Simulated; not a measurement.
# PN (phosphorus nitride): BHLYP/aug-cc-pVTZ

What is the electronic atomisation energy of PN (phosphorus nitride) at BHLYP/aug-cc-pVTZ? 

The calculation is run with an electronic-structure code.

41 further runs of the same task are left out: 41 set aside as unsound or not needed.

### 1 The structure to begin with

The species is PN (2 atoms), meant as a singlet with charge 0. SMILES: `N#P`. Geometry: the measured bond length.

Bond lengths: N1–P2 1.491 Å.

### 2 The energy at BHLYP/aug-cc-pVTZ

The input, run.yaml:

```yaml
basis:
  gaussian:
    orbitals: aug-cc-pVTZ
crystal:
  periodic: [false, false, false]
  atoms:
    - symbol: N
      position_ang: [0.000000, 0.000000, 0.000000]
    - symbol: P
      position_ang: [0.000000, 0.000000, 1.490866]
hamiltonian:
  xc: {name: BHLYP}
accuracy: high
output: {orbitals: {seedname: orbitals}}
```

Run with:

```
$ dft run run.yaml --threads 1 --pin off --max-ram 3480MiB --events-out events.jsonl --progress --plain --runs-dir runs
```

Log:

```text
Warning: RAYON_NUM_THREADS=1 ignored (pool sized by the plan → 1); use --threads N
Functional definition: BHLYP
  name "BHLYP"
  parameter a = 0.5
  exchange = (1 - a)*b88_x + a*exact_x
  correlation = lyp_c
1255 factors; integrals over basis functions are off by at most 3.9e-9 eV
mean field evaluation 1: about -10768.9632 eV, gradient 6.1e1 eV
mean field evaluation 2: about -10734.5652 eV, gradient 1.2e2 eV
mean field evaluation 4: about -10777.3013 eV, gradient 1.8e0 eV
mean field evaluation 8: about -10777.3087 eV, gradient 3.1e-1 eV
mean field evaluation 16: about -10777.3090 eV, gradient 2.4e-6 eV
mean field -10777.30897148 eV, -396.0587995795 hartree, gradient 1.3e-8 eV, S^2 0.000000; 0 other end points of the search recorded, 0 dependent functions left out
reference -10777.30898994 eV, -396.0588002580 hartree; 11, 11 occupied and 85, 85 virtual orbitals, 1255 factors
Total energy: -10777.30898994 eV, -396.0588002580 hartree
```

Run time: 2.9 s. Hardware: 1 thread of Arm Neoverse V2, shared host; peak memory 0.18 GiB.

### 3 The N atom at the same level

The input, in.yaml:

```yaml
crystal:
  periodic: [false, false, false]
  atoms:
    - {symbol: N, position_ang: [0.000000, 0.000000, 0.000000]}
basis:
  gaussian:
    orbitals: aug-cc-pVTZ
total_charge: 0
magnetization:
  spin_polarized: true
  initial_magnetization: 3
hamiltonian:
  xc: {name: BHLYP}
accuracy: high
```

Run the same way, it converges to -54.58945 Eh (log not shown).

### 4 The P atom

The input, in.yaml:

```yaml
crystal:
  periodic: [false, false, false]
  atoms:
    - {symbol: P, position_ang: [0.000000, 0.000000, 0.000000]}
basis:
  gaussian:
    orbitals: aug-cc-pVTZ
hamiltonian:
  xc: {name: BHLYP}
accuracy: high
magnetization:
  spin_polarized: true
  initial_magnetization: 3
```

Run with:

```
$ dft run in.yaml --threads 1 --pin off --max-ram 3480MiB --events-out events.jsonl --progress --plain --runs-dir runs
```

Log:

```text
Warning: RAYON_NUM_THREADS=1 ignored (pool sized by the plan → 1); use --threads N
[... 5 set-up lines as earlier in the session ...]
487 factors; integrals over basis functions are off by at most 2.4e-9 eV
mean field evaluation 1: about -9286.5061 eV, gradient 2.9e0 eV
mean field evaluation 2: about -9286.5524 eV, gradient 9.4e-1 eV
mean field evaluation 4: about -9286.5561 eV, gradient 1.5e-1 eV
mean field evaluation 8: about -9286.5563 eV, gradient 9.7e-5 eV
mean field -9286.55629243 eV, -341.2746490930 hartree, gradient 2.6e-8 eV, S^2 3.750579; 0 other end points of the search recorded, 0 dependent functions left out
reference -9286.55631017 eV, -341.2746497448 hartree; 9, 6 occupied and 41, 44 virtual orbitals, 487 factors
Total energy: -9286.55631017 eV, -341.2746497448 hartree
```

It took 0.95 s on 1 thread of Arm Neoverse V2, shared host; peak memory 0.1 GiB.

### 5 Summary of results

Level: BHLYP/aug-cc-pVTZ.

```
                     quantity          value
       molecule: total energy  -396.05880 Eh
        molecule: HOMO energy      -10.51 eV
        molecule: LUMO energy       -1.45 eV
      molecule: HOMO–LUMO gap        9.06 eV
         N atom: total energy   -54.58945 Eh
                 N atom: ⟨S²⟩          3.754
         P atom: total energy  -341.27465 Eh
                 P atom: ⟨S²⟩          3.751
electronic atomisation energy       5.298 eV
```

What this shows: Taking the molecule apart into free atoms costs 5.30 eV (511 kJ/mol), before zero-point energy and without spin-orbit coupling.
